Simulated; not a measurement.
# Zr2C: properties of a relaxed candidate, part 2 of 3

The task, for Zr2C: see whether it has a gap, which orbitals make up the states near it and how charge is shared, tighten the relaxation, compute its phonons and get its elastic tensor.

DFT PBE, scalar-relativistic, plane waves, PAW. Earlier steps stand in the parts before.

**3. Relaxing to 0.001 eV/Å, on the response runs' mesh and smearing**

input.yaml reads:

```yaml
crystal:
  lattice:
    - [1.6677325161, 0.9628658171, 5.3828691579]
    - [-1.6677325161, 0.9628658171, 5.3828691579]
    - [0.0, -1.9257316342, 5.3828691579]
  atoms:
    - { symbol: Zr, position: [0.2555692675, 0.2555692675, 0.2555692675] }
    - { symbol: Zr, position: [0.7444307325, 0.7444307325, 0.7444307325] }
    - { symbol: C, position: [0.0, 0.0, 0.0] }
basis:
  ecutwfc: 420
kpoints:
  mp_grid: { grid: [18, 18, 18] }
hamiltonian:
  xc: pbe
scf:
  occupations: { method: fermi_dirac, width: 0.15 }
output:
  forces: true
  stress: true
  eigenvalues: true
relax:
  adjacent_minimum: "off"
  f_tol: 0.001
  max_steps: 60
  cell: { stress_tol: 0.01 }
```

Run with:

```
$ dft run input.yaml --threads 1 --pin off --max-ram 2048MiB --backend cpu --events-out ev --progress --plain --runs-dir out
```

Log:

```text
Warning: RAYON_NUM_THREADS=1 ignored (pool sized by the plan → 1); use --threads N
basis.fft_grid_basis auto: the FFT boxes are laid along the combinations [[1, 0, -1], [0, 1, -1], [0, 0, 1]] of the cell's own vectors, 3.335, 3.335 and 5.717 Å long. The dense box has 24×24×40 points. Along the cell's own vectors, as sized, it would have 40×40×40, 2.78 times as many. Of the 12 symmetry operations that the crystal satisfies within crystal.symmetry.tolerance (time reversal apart; of a slab, those that keep its plane) the dense box along the cell's own vectors carries 12, and the one as laid loses 8 of those. basis.fft_grid_basis: typed keeps the cell's own vectors: state it where this run's energies or levels are differenced outside the engine with another run's, or held beside a run that keeps those vectors.
band count auto-derived: 19 (N_el = 28.0; filled up to band 14; 18 by the electrons, moments and atoms)
Engine: dft, x86_64-unknown-linux-gnu
Pseudopotentials: kind: paw
Pseudopotential: Zr, paw, valence charge 12, recommended cutoff 420 eV (normal), Zr.paw
Pseudopotential: C, paw, valence charge 4, recommended cutoff 420 eV (normal), C.paw
Functional definition: PBE
  parameter kappa = 0.804
  parameter beta = 0.06672455060314922
  exchange = pbe_x(kappa = kappa, mu = beta*pi^2/3)
  correlation = pbe_c(beta = beta)
Crystal: 3 atoms, lattice volume = 51.863 Å³
Basis set: ecut = 420 eV, 1031 PW (Γ), FFT grids on a1−a3, a2−a3, a3, exchange–correlation on 48×48×80 points (8 copies of the dense FFT grid, shifted against one another)
Bands: 19, of which v1, the nominal top of the filled ones, is band 14 counted from 1 (13 counted from 0)
Symmetry: 12 space group operations
Space group: R-3m (ITA 166), of the structure as read, at distance tolerance 3.7e-5 Å
k-points: 580 of 5832
Non-local potential: Zr, projectors of the file, l = 0: 3, l = 1: 2, l = 2: 2, l = 3: 2
Non-local potential: C, projectors of the file, l = 0: 2, l = 1: 2, l = 2: 1
PAW form: soft (Blöchl's): semilocal exchange-correlation on the pseudo side does not see the compensation charge
PAW one-centre angular grid: Zr, 590 points (default); XC on 64 Gauss nodes
PAW one-centre angular grid: C, 110 points (default); XC on 64 Gauss nodes
Initial density: superposition of atomic densities (neutral atoms: chi_scale 0, normalization atom), corrected by the library's trained network
Initial wavefunctions: pseudopotential atomic-orbital guess
Functional: x = pbe(κ = 0.804, μ = 0.2195149727645171), c = pbe(β = 0.06672455060314922)
SCF iter   1: F=—  HF=-8620.600997 eV  |F-HF|=—  |Δ(HF+E_count)|=         —  Δρ=5.78e-3  dr2=2.37e-2  ethr=1.77e-3  ⟨swp⟩=4.8  Hψ=43657  notcnv=0
preconditioner: auto → Kerker (q_TF=auto, 2.462 Å⁻¹)  [metal: Δε(μ)=0.006 eV  Ē_g=6.144 eV  σ=0.150 eV  W_gap=0.01  n_scr=16 (ndim 8)  ℏωp=17.9 eV  f_vac=0.000  D(μ)=1.64/eV (n_scr^D=16)]
SCF iter   2: F=—  HF=-8620.596732 eV  |F-HF|=—  |Δ(HF+E_count)|=   4.27e-3  Δρ=3.44e-3  dr2=1.04e-2  ethr=8.46e-5  ⟨swp⟩=1.0  Hψ=15664  notcnv=0
SCF iter   3: F=—  HF=-8620.594369 eV  |F-HF|=—  |Δ(HF+E_count)|=   2.36e-3  Δρ=6.85e-4  dr2=4.36e-4  ethr=3.72e-5  ⟨swp⟩=2.4  Hψ=14568  notcnv=0
SCF iter   4: F=—  HF=-8620.594298 eV  |F-HF|=—  |Δ(HF+E_count)|=   7.11e-5  Δρ=2.55e-4  dr2=2.91e-5  ethr=1.56e-6  ⟨swp⟩=2.0  Hψ=14137  notcnv=0
SCF iter   5: F=—  HF=-8620.594291 eV  |F-HF|=—  |Δ(HF+E_count)|=   7.09e-6  Δρ=5.61e-5  dr2=2.32e-6  ethr=1.04e-7  ⟨swp⟩=2.3  Hψ=15682  notcnv=0
SCF iter   6: F=—  HF=-8620.594291 eV  |F-HF|=—  |Δ(HF+E_count)|=   3.47e-8  Δρ=1.72e-5  dr2=1.33e-7  ethr=8.29e-9  ⟨swp⟩=2.8  Hψ=16549  notcnv=0
SCF iter   7: F=-8620.594291 eV  HF=-8620.594291 eV  |F-HF|=1.84e-9  |Δ(HF+E_count)|=   1.15e-8  Δρ=2.35e-6  dr2=4.66e-9  ethr=3.57e-10  ⟨swp⟩=4.1  Hψ=33295  notcnv=0
SCF 1 converged in 7 iterations: F = -8620.594291 eV  dr2 = 4.66e-9
relax step   1: F+E_penalty+E_count = -8620.59429059 eV  Δ(F+E_penalty+E_count) = +0.000e0 eV  max|allowed force component| = 1.059e-2 eV/Å  Δτ_max = 0.0000 Å  P = +0.260 GPa  Ω = 51.863 Å³  (7 SCF iters, dr2 threshold 1.00e-7 eV, accepted)
Crystal: 3 atoms, lattice volume = 52.294 Å³
Basis set: ecut = 420 eV, 1033 PW (Γ), FFT grids on a1−a3, a2−a3, a3, exchange–correlation on 48×48×80 points (8 copies of the dense FFT grid, shifted against one another)
Initial density: handed on by an earlier stage of this run
Initial wavefunctions: those handed on with the density
iter 1 solved again at ethr=2.07e-6 eV; its pass at ethr=3.10e-3 eV (dr2=5.79e-4 eV) is discarded
SCF iter   1: F=—  HF=-8620.593197 eV  |F-HF|=—  |Δ(HF+E_count)|=         —  Δρ=7.32e-4  dr2=5.94e-4  ethr=2.07e-6  ⟨swp⟩=2.2  Hψ=64465  notcnv=0
preconditioner: auto → Kerker (q_TF=auto, 2.459 Å⁻¹)  [metal: Δε(μ)=0.021 eV  Ē_g=6.109 eV  σ=0.150 eV  W_gap=0.03  n_scr=16 (ndim 8)  ℏωp=17.8 eV  f_vac=0.000  D(μ)=1.69/eV (n_scr^D=16)]
SCF iter   2: F=—  HF=-8620.593111 eV  |F-HF|=—  |Δ(HF+E_count)|=   8.63e-5  Δρ=4.16e-4  dr2=2.43e-4  ethr=2.07e-6  ⟨swp⟩=1.0  Hψ=11020  notcnv=0
SCF iter   3: F=—  HF=-8620.593051 eV  |F-HF|=—  |Δ(HF+E_count)|=   5.96e-5  Δρ=8.32e-5  dr2=7.10e-6  ethr=8.69e-7  ⟨swp⟩=2.5  Hψ=14757  notcnv=0
SCF iter   4: F=—  HF=-8620.593047 eV  |F-HF|=—  |Δ(HF+E_count)|=   4.91e-6  Δρ=3.03e-5  dr2=1.04e-6  ethr=2.53e-8  ⟨swp⟩=2.0  Hψ=14558  notcnv=0
SCF iter   5: F=-8620.593046 eV  HF=-8620.593046 eV  |F-HF|=9.73e-9  |Δ(HF+E_count)|=   2.13e-7  Δρ=8.65e-6  dr2=3.62e-8  ethr=8.15e-10  ⟨swp⟩=4.8  Hψ=42309  notcnv=0
SCF 2 converged in 5 iterations: F = -8620.593046 eV  dr2 = 3.62e-8
relax step   2: F+E_penalty+E_count = -8620.59304633 eV  Δ(F+E_penalty+E_count) = +1.244e-3 eV  max|allowed force component| = 5.954e-2 eV/Å  Δτ_max = 0.0079 Å  P = -0.521 GPa  Ω = 52.294 Å³  energy of the carried Pulay correction = -2.873e-4 eV  (5 SCF iters, dr2 threshold 2.28e-7 eV, rejected (line search))
Crystal: 3 atoms, lattice volume = 51.978 Å³
iter 1 solved again at ethr=2.99e-6 eV; its pass at ethr=3.10e-3 eV (dr2=8.36e-4 eV) is discarded
SCF iter   1: F=—  HF=-8620.594476 eV  |F-HF|=—  |Δ(HF+E_count)|=         —  Δρ=7.88e-4  dr2=8.69e-4  ethr=2.99e-6  ⟨swp⟩=3.0  Hψ=64615  notcnv=0
preconditioner: auto → Kerker (q_TF=auto, 2.461 Å⁻¹)  [metal: Δε(μ)=0.004 eV  Ē_g=6.113 eV  σ=0.150 eV  W_gap=0.01  n_scr=16 (ndim 8)  ℏωp=17.8 eV  f_vac=0.000  D(μ)=1.69/eV (n_scr^D=16)]
SCF iter   2: F=—  HF=-8620.594357 eV  |F-HF|=—  |Δ(HF+E_count)|=   1.19e-4  Δρ=4.31e-4  dr2=2.93e-4  ethr=2.99e-6  ⟨swp⟩=1.0  Hψ=11020  notcnv=0
SCF iter   3: F=—  HF=-8620.594288 eV  |F-HF|=—  |Δ(HF+E_count)|=   6.93e-5  Δρ=1.55e-4  dr2=4.22e-5  ethr=1.05e-6  ⟨swp⟩=2.2  Hψ=13241  notcnv=0
SCF iter   4: F=—  HF=-8620.594276 eV  |F-HF|=—  |Δ(HF+E_count)|=   1.16e-5  Δρ=4.85e-5  dr2=2.01e-6  ethr=1.51e-7  ⟨swp⟩=2.0  Hψ=14419  notcnv=0
SCF iter   5: F=—  HF=-8620.594275 eV  |F-HF|=—  |Δ(HF+E_count)|=   1.05e-6  Δρ=1.20e-5  dr2=1.02e-7  ethr=7.17e-9  ⟨swp⟩=2.0  Hψ=14249  notcnv=0
SCF iter   6: F=—  HF=-8620.594275 eV  |F-HF|=—  |Δ(HF+E_count)|=   2.28e-8  Δρ=2.28e-6  dr2=5.49e-9  ethr=3.66e-10  ⟨swp⟩=2.0  Hψ=18547  notcnv=0
SCF iter   7: F=—  HF=-8620.594275 eV  |F-HF|=—  |Δ(HF+E_count)|=   1.20e-9  Δρ=5.85e-7  dr2=2.66e-10  ethr=1.96e-11  ⟨swp⟩=2.4  Hψ=15511  notcnv=0
SCF iter   8: F=—  HF=-8620.594275 eV  |F-HF|=—  |Δ(HF+E_count)|=  6.18e-11  Δρ=1.46e-7  dr2=9.68e-12  ethr=1.00e-12  ⟨swp⟩=2.4  Hψ=14414  notcnv=0
SCF iter   9: F=-8620.594275 eV  HF=-8620.594275 eV  |F-HF|=3.64e-12  |Δ(HF+E_count)|=  1.82e-12  Δρ=1.93e-8  dr2=5.02e-13  ethr=1.00e-12  ⟨swp⟩=5.0  Hψ=41359  notcnv=0
SCF 3 converged in 9 iterations: F = -8620.594275 eV  dr2 = 5.02e-13
relax step   3: F+E_penalty+E_count = -8620.59427513 eV  Δ(F+E_penalty+E_count) = +1.546e-5 eV  max|allowed force component| = 1.027e-2 eV/Å  Δτ_max = 0.0001 Å  P = -0.087 GPa  Ω = 51.978 Å³  energy of the carried Pulay correction = -7.711e-5 eV  (9 SCF iters, accepted)
Crystal: 3 atoms, lattice volume = 51.961 Å³
iter 1 solved again at ethr=8.03e-8 eV; its pass at ethr=3.10e-3 eV (dr2=2.25e-5 eV) is discarded
SCF iter   1: F=—  HF=-8620.594309 eV  |F-HF|=—  |Δ(HF+E_count)|=         —  Δρ=1.34e-4  dr2=2.17e-5  ethr=8.03e-8  ⟨swp⟩=3.0  Hψ=62806  notcnv=0
preconditioner: auto → Kerker (q_TF=auto, 2.461 Å⁻¹)  [metal: Δε(μ)=0.012 eV  Ē_g=6.121 eV  σ=0.150 eV  W_gap=0.02  n_scr=16 (ndim 8)  ℏωp=17.8 eV  f_vac=0.000  D(μ)=1.68/eV (n_scr^D=16)]
SCF iter   2: F=—  HF=-8620.594302 eV  |F-HF|=—  |Δ(HF+E_count)|=   6.38e-6  Δρ=4.24e-5  dr2=3.27e-6  ethr=7.73e-8  ⟨swp⟩=2.0  Hψ=13417  notcnv=0
SCF iter   3: F=—  HF=-8620.594302 eV  |F-HF|=—  |Δ(HF+E_count)|=   6.09e-7  Δρ=1.85e-5  dr2=6.73e-7  ethr=1.17e-8  ⟨swp⟩=1.3  Hψ=11668  notcnv=0
SCF iter   4: F=-8620.594301 eV  HF=-8620.594302 eV  |F-HF|=2.31e-8  |Δ(HF+E_count)|=   1.94e-7  Δρ=4.52e-6  dr2=2.77e-8  ethr=1.16e-10  ⟨swp⟩=3.0  Hψ=42950  notcnv=0
SCF 4 converged in 4 iterations: F = -8620.594301 eV  dr2 = 2.77e-8
relax step   4: F+E_penalty+E_count = -8620.59430150 eV  Δ(F+E_penalty+E_count) = -2.637e-5 eV  max|allowed force component| = 1.078e-4 eV/Å  Δτ_max = 0.0005 Å  P = -0.000 GPa  Ω = 51.961 Å³  energy of the carried Pulay correction = -6.540e-5 eV  (4 SCF iters, dr2 threshold 3.26e-8 eV, accepted)
Initial wavefunctions: pseudopotential atomic-orbital guess (no wavefunctions were taken with the density)
iter 1 solved again at ethr=1.55e-7 eV; its pass at ethr=3.10e-3 eV (dr2=4.33e-5 eV) is discarded
SCF iter   1: F=—  HF=-8620.594372 eV  |F-HF|=—  |Δ(HF+E_count)|=         —  Δρ=7.24e-6  dr2=3.49e-8  ethr=1.55e-7  ⟨swp⟩=3.0  Hψ=72114  notcnv=0
preconditioner: auto → Kerker (q_TF=auto, 2.461 Å⁻¹)  [metal: Δε(μ)=0.011 eV  Ē_g=6.120 eV  σ=0.150 eV  W_gap=0.02  n_scr=16 (ndim 8)  ℏωp=17.8 eV  f_vac=0.000  D(μ)=1.68/eV (n_scr^D=16)]
SCF iter   2: F=—  HF=-8620.594369 eV  |F-HF|=—  |Δ(HF+E_count)|=   2.77e-6  Δρ=3.54e-6  dr2=9.28e-9  ethr=1.25e-10  ⟨swp⟩=2.0  Hψ=19238  notcnv=0
SCF iter   3: F=—  HF=-8620.594369 eV  |F-HF|=—  |Δ(HF+E_count)|=  1.84e-10  Δρ=1.16e-6  dr2=1.89e-9  ethr=3.31e-11  ⟨swp⟩=2.3  Hψ=14305  notcnv=0
SCF iter   4: F=—  HF=-8620.594369 eV  |F-HF|=—  |Δ(HF+E_count)|=  4.20e-10  Δρ=3.00e-7  dr2=1.23e-10  ethr=6.74e-12  ⟨swp⟩=2.1  Hψ=13753  notcnv=0
SCF iter   5: F=—  HF=-8620.594369 eV  |F-HF|=—  |Δ(HF+E_count)|=  2.00e-11  Δρ=1.10e-7  dr2=3.00e-12  ethr=1.00e-12  ⟨swp⟩=2.0  Hψ=12478  notcnv=0
SCF iter   6: F=-8620.594369 eV  HF=-8620.594369 eV  |F-HF|=0.00e0  |Δ(HF+E_count)|=  1.82e-12  Δρ=2.42e-8  dr2=4.24e-13  ethr=1.00e-12  ⟨swp⟩=5.0  Hψ=40240  notcnv=0
SCF 5 converged in 6 iterations: F = -8620.594369 eV  dr2 = 4.24e-13
relax step   5: F+E_penalty+E_count = -8620.59436941 eV  Δ(F+E_penalty+E_count) = -6.791e-5 eV  max|allowed force component| = 3.558e-4 eV/Å  Δτ_max = 0.0000 Å  P = +0.002 GPa  Ω = 51.961 Å³  stress off target by 1.18e-2 GPa  SCF on the basis re-selected at this cell (its energy is not comparable with the rows above)  (6 SCF iters)
basis re-selected at this cell: Δ(F+E_penalty+E_count) = -6.791e-5 eV, ΔP = +0.002 GPa vs the last step (what re-selecting the basis moved, of the pressure what is left beyond the Pulay correction that the steps carried, after the strain that the cell walked since its last selection, with what the two solves' SCF thresholds leave and, on support functions, any second-order correction that the steps lacked; it is no measure of the basis error at this ecutwfc). This SCF's stress stands 1.18e-2 GPa from its target on what of the cell is left free (relax.cell.stress_tol is 1.00e-2 GPa) and its largest allowed force component is 3.56e-4 eV/Å (relax.f_tol is 1.00e-3 eV/Å): not within both, so this SCF does not close the relaxation
Crystal: 3 atoms, lattice volume = 51.962 Å³
iter 1 solved again at ethr=3.30e-11 eV; its pass at ethr=3.10e-3 eV (dr2=9.24e-9 eV) is discarded
SCF iter   1: F=—  HF=-8620.594372 eV  |F-HF|=—  |Δ(HF+E_count)|=         —  Δρ=4.21e-6  dr2=9.82e-9  ethr=3.30e-11  ⟨swp⟩=3.1  Hψ=69600  notcnv=0
SCF iter   2: F=—  HF=-8620.594369 eV  |F-HF|=—  |Δ(HF+E_count)|=   2.79e-6  Δρ=2.34e-6  dr2=3.47e-9  ethr=3.30e-11  ⟨swp⟩=2.8  Hψ=18300  notcnv=0
SCF iter   3: F=-8620.594369 eV  HF=-8620.594369 eV  |F-HF|=9.09e-11  |Δ(HF+E_count)|=  9.62e-10  Δρ=3.18e-7  dr2=1.27e-10  ethr=1.25e-12  ⟨swp⟩=3.0  Hψ=43411  notcnv=0
SCF 6 converged in 3 iterations: F = -8620.594369 eV  dr2 = 1.27e-10
relax step   6: F+E_penalty+E_count = -8620.59436890 eV  Δ(F+E_penalty+E_count) = +5.130e-7 eV  max|allowed force component| = 8.249e-5 eV/Å  Δτ_max = 0.0000 Å  P = +0.000 GPa  Ω = 51.962 Å³  energy of the carried Pulay correction = -6.510e-7 eV  (3 SCF iters, dr2 threshold 3.50e-10 eV, accepted)
iter 1 solved again at ethr=1.55e-7 eV; its pass at ethr=3.10e-3 eV (dr2=4.35e-5 eV) is discarded
SCF iter   1: F=—  HF=-8620.594372 eV  |F-HF|=—  |Δ(HF+E_count)|=         —  Δρ=1.17e-6  dr2=6.30e-10  ethr=1.55e-7  ⟨swp⟩=3.0  Hψ=72112  notcnv=0
eigensolver tolerance schedule: the retry pair's looser diagonalisation over-reported the residual by 69073.11 of it (diagonalisation noise at an unbounded share of the residual, at the tolerance the schedule requests for it); recorded, not acted on — ethr = c·dr2/N_el stays at c = 1.0e-1
SCF iter   2: F=—  HF=-8620.594369 eV  |F-HF|=—  |Δ(HF+E_count)|=   2.72e-6  Δρ=5.84e-7  dr2=1.36e-10  ethr=2.25e-12  ⟨swp⟩=3.0  Hψ=28361  notcnv=0
SCF iter   3: F=—  HF=-8620.594369 eV  |F-HF|=—  |Δ(HF+E_count)|=  2.73e-11  Δρ=3.79e-7  dr2=6.29e-11  ethr=1.00e-12  ⟨swp⟩=1.0  Hψ=11020  notcnv=0
SCF iter   4: F=—  HF=-8620.594369 eV  |F-HF|=—  |Δ(HF+E_count)|=  1.64e-11  Δρ=1.55e-7  dr2=7.67e-12  ethr=1.00e-12  ⟨swp⟩=2.8  Hψ=18307  notcnv=0
SCF iter   5: F=—  HF=-8620.594369 eV  |F-HF|=—  |Δ(HF+E_count)|=  1.82e-12  Δρ=1.29e-7  dr2=5.50e-12  ethr=1.00e-12  ⟨swp⟩=1.0  Hψ=11020  notcnv=0
SCF iter   6: F=—  HF=-8620.594369 eV  |F-HF|=—  |Δ(HF+E_count)|=  3.64e-12  Δρ=6.12e-8  dr2=1.21e-12  ethr=1.00e-12  ⟨swp⟩=3.0  Hψ=40576  notcnv=0
SCF iter   7: F=-8620.594369 eV  HF=-8620.594369 eV  |F-HF|=1.82e-12  |Δ(HF+E_count)|=  1.82e-12  Δρ=2.57e-8  dr2=2.16e-13  ethr=1.00e-12  ⟨swp⟩=4.0  Hψ=32846  notcnv=0
SCF 7 converged in 7 iterations: F = -8620.594369 eV  dr2 = 2.16e-13
relax step   7: F+E_penalty+E_count = -8620.59436940 eV  Δ(F+E_penalty+E_count) = -5.059e-7 eV  max|allowed force component| = 6.592e-5 eV/Å  Δτ_max = 0.0000 Å  P = +0.000 GPa  Ω = 51.962 Å³  stress off target by 1.15e-3 GPa  SCF on the basis re-selected at this cell (its energy is not comparable with the rows above)  (7 SCF iters)
basis re-selected at this cell: Δ(F+E_penalty+E_count) = -5.059e-7 eV, ΔP = -0.000 GPa vs the last step (what re-selecting the basis moved, of the pressure what is left beyond the Pulay correction that the steps carried, after the strain that the cell walked since its last selection, with what the two solves' SCF thresholds leave and, on support functions, any second-order correction that the steps lacked; it is no measure of the basis error at this ecutwfc). This SCF's stress stands 1.15e-3 GPa from its target on what of the cell is left free (relax.cell.stress_tol is 1.00e-2 GPa) and its largest allowed force component is 6.59e-5 eV/Å (relax.f_tol is 1.00e-3 eV/Å): within both
SCF converged after 7 iterations
Free energy (F): -8620.594369 eV
Harris-Foulkes:  -8620.594369 eV  (|F-HF|=1.82e-12)
Internal energy: -8620.463879 eV  (E = F + TS)
E sigma→0 (E₀):  -8620.529124 eV
Entropy (-TS):   -0.130491 eV (-43.497 meV/atom)
Fermi energy:    13.594008 eV
--- Per-component energies (eV) ---
  E_band       = -174.246094
  E_kinetic    = 755.097980
  E_local      = -1412.532866  (includes V_loc(G=0)·N_el)
  E_nonlocal   = 184.480417
  E_hartree    = 453.883138
  E_xc         = -372.685079
  E_vxc        = -443.150884  (∫ρ·V_xc dr)
  E_paw        = -6006.092212  (= ΣΔE_a)
  E_vpaw       = -165.907062  (= ΣTr[D̂ρ^β])
  E_aug_tail   = 0.000058  (compensation charges beyond the density's cutoff)
  E_ewald      = -2222.615314
  E_smearing   = -0.130491  (= −TS)
  E_closure    = 0.000000  (closes the sum)
  Σ components = -8620.594369   (vs F -8620.594369, Δ=0.00e0)
--- Forces (eV/Å), atoms counted from 1 ---
  atom   1  Zr     0.00000000     0.00000000    -0.00006592
  atom   2  Zr    -0.00000000    -0.00000000     0.00006592
  atom   3  C     -0.00000000     0.00000000    -0.00000000
  max |Σ_I F_I| component: 4.63e-18 eV/Å
--- Stress (GPa, compression-positive) ---
       -0.000320       0.000000       0.000000
        0.000000      -0.000320       0.000000
        0.000000       0.000000       0.001151
  P = ⅓ Tr σ = 0.0002 GPa (0.002 kbar)
--- Band table (eV; the first three rows and the last of 580) ---
  k-point 0: bands = ["-34.9386", "-34.8227", "-13.4630", "-12.7107", "-12.7107", "-12.6254", "-12.6097", "-12.6097", "3.0824", "8.8950", "10.9284", "10.9284", "11.5787", "14.4086", "14.4086", "14.7524", "16.4422", "16.4422", "17.5664"]
  k-point 1: bands = ["-34.9359", "-34.8217", "-13.4551", "-12.7298", "-12.7152", "-12.6283", "-12.6265", "-12.6132", "3.1177", "8.9618", "10.6847", "10.9474", "11.8062", "14.3164", "14.4547", "14.7836", "16.1176", "16.4347", "17.6148"]
  k-point 2: bands = ["-34.9281", "-34.8190", "-13.4320", "-12.7829", "-12.7280", "-12.6785", "-12.6346", "-12.6234", "3.2161", "9.1544", "10.3086", "10.9982", "12.1184", "14.0634", "14.5892", "14.8837", "15.5517", "16.4471", "17.4667"]
  k-point 579: bands = ["-34.9118", "-34.8501", "-13.2361", "-12.8758", "-12.6835", "-12.6835", "-12.6374", "-12.6374", "3.3125", "8.4666", "11.0469", "11.0469", "12.5350", "13.6521", "14.7697", "14.7697", "16.2357", "16.2357", "16.5373"]
--- Relaxed structure (5 steps of the walk, 4 accepted, 2 SCFs on fresh bases) ---
  F+E_penalty+E_count = -8620.59436940 eV   max|allowed force component| = 6.592e-5 eV/Å   (the final SCF, on the basis selected at the relaxed cell)
  cell:  # Å, volume = 51.9616 Å³
    - [1.668489585381431, 0.9633029112600561, 5.3882189505062765]
    - [-1.668489585381431, 0.9633029112600561, 5.3882189505062765]
    - [5.768239867730261e-19, -1.9266058225201121, 5.3882189505062765]
  atoms:
    - { symbol: Zr, position: [0.25560859910331213, 0.25560859910331213, 0.25560859910331213] }
    - { symbol: Zr, position: [0.744391400896688, 0.744391400896688, 0.744391400896688] }
    - { symbol: C, position: [-1.1189841747978461e-21, -1.118984174797744e-21, -1.1189841747977999e-21] }
```

It took 1.7 min on 1 thread of Intel Xeon 6975P-C (Granite Rapids), shared host; peak memory 0.85 GiB.

Step by step:

```csv
step,energy from step 1 (eV/cell),largest force component (eV/Å),pressure (GPa),volume (Å³)
1,0.0000,0.0106,0.26,51.86
2,0.0012,0.0595,-0.52,52.29
3,0.0000,0.0103,-0.09,51.98
4,0.0000,0.0001,0.00,51.96
5,-0.0001,0.0004,0.00,51.96
6,-0.0001,0.0001,0.00,51.96
7,-0.0001,0.0001,0.00,51.96
```

Step 1 is the start. Steps 5, 7 each repeat the geometry before them on a plane-wave basis chosen anew, so the energy can jump there without any move. Step 2 was tried and not accepted.

Lengths and angles in the start's conventional setting:

|  | before | after | change |
| --- | --- | --- | --- |
| a (Å) | 3.335 | 3.337 | 0.0 % |
| b (Å) | 3.335 | 3.337 | 0.0 % |
| c (Å) | 16.149 | 16.165 | +0.1 % |
| volume (Å³/atom) | 17.29 | 17.32 | +0.2 % |
| shortest distance (Å) | 2.299 | 2.300 | 0.0 % |
| space group (0.01 Å) | R-3m | R-3m | same |

The run keeps the 12 symmetry operations of the start, so it could not have lowered the symmetry.

(Part 2 of 3 ends here.)
